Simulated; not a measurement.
# GeSe2: the cost of one run

Program: an electronic-structure code. Level of theory: DFT PBE+D3(BJ), scalar-relativistic, plane waves, PAW. These are calculated values, not measurements.

17 further runs of the same task are left out: 17 set aside as unsound or not needed. Runs told in other sessions of the task aren't counted.

### 1 The structure to begin with

The structure is trigonal, space group P-3m1 (No. 164). Conventional cell: a = 3.282 Å, b = 3.282 Å, c = 32.000 Å, α = 90.00°, β = 90.00°, γ = 120.00°. Ge (site symmetry -3m) has 6 Se at 2.35 Å in its first shell of neighbours. Se (site symmetry 3m) is surrounded by 3 Ge at 2.35 Å.

Coordinates:

```
CELL_PARAMETERS angstrom
3.28212 0.00000 0.00000
-1.64106 2.84240 0.00000
0.00000 0.00000 32.00000
ATOMIC_POSITIONS crystal
Ge 0.00000 0.00000 0.50000
Se 0.33333 0.66667 0.54350
Se 0.66667 0.33333 0.45650
```

### 6 Setting up the map

Atoms count from 1 in the order of the input.

The lattice constant and the thickness of a sheet are varied, nothing relaxed.

- lattice constant a of the sheet (both vectors scaled alike): 7 values from 3.302 to 3.876 Å
- thickness: height of Se2 above Se3, all heights scaled alike: 7 values from 2.720 to 3.352 Å

Nothing else is relaxed. Points are written as (first, second).

(The set-up runs are not shown.)

### 7 Point (3.493 Å, 2.720 Å)

The sheet is isolated along c: the input cuts the Coulomb interaction between periodic copies.

Input file input.yaml:

```yaml
crystal:
  lattice:
    - [3.493, 0.0, 0.0]
    - [-1.7465, 3.0250267354, 0.0]
    - [0.0, 0.0, 32.0]
  atoms:
    - { symbol: Ge, position: [0.0, 0.0, 0.5] }
    - { symbol: Se, position: [0.3333333333, 0.6666666667, 0.5425] }
    - { symbol: Se, position: [0.6666666667, 0.3333333333, 0.4575] }
  periodic: [true, true, false]
basis:
  ecutwfc: 420
kpoints:
  mp_grid: { grid: [15, 15, 1] }
hamiltonian:
  xc: pbe
  pseudopotentials: { kind: paw, paw: { folder: soft_1 } }
  dispersion: d3bj
scf:
  occupations: { method: gaussian, width: 0.1 }
output:
  forces: true
  stress: true
  eigenvalues: true
```

Launch:

```sh
> dft run input.yaml --threads 1 --pin off --max-ram 3072MiB --backend cpu --events-out ev --progress --plain --runs-dir out
```

What time and memory should one allow on 1 thread of Arm Neoverse N1, shared host?

About 27 s, with a peak of 0.58 GiB.
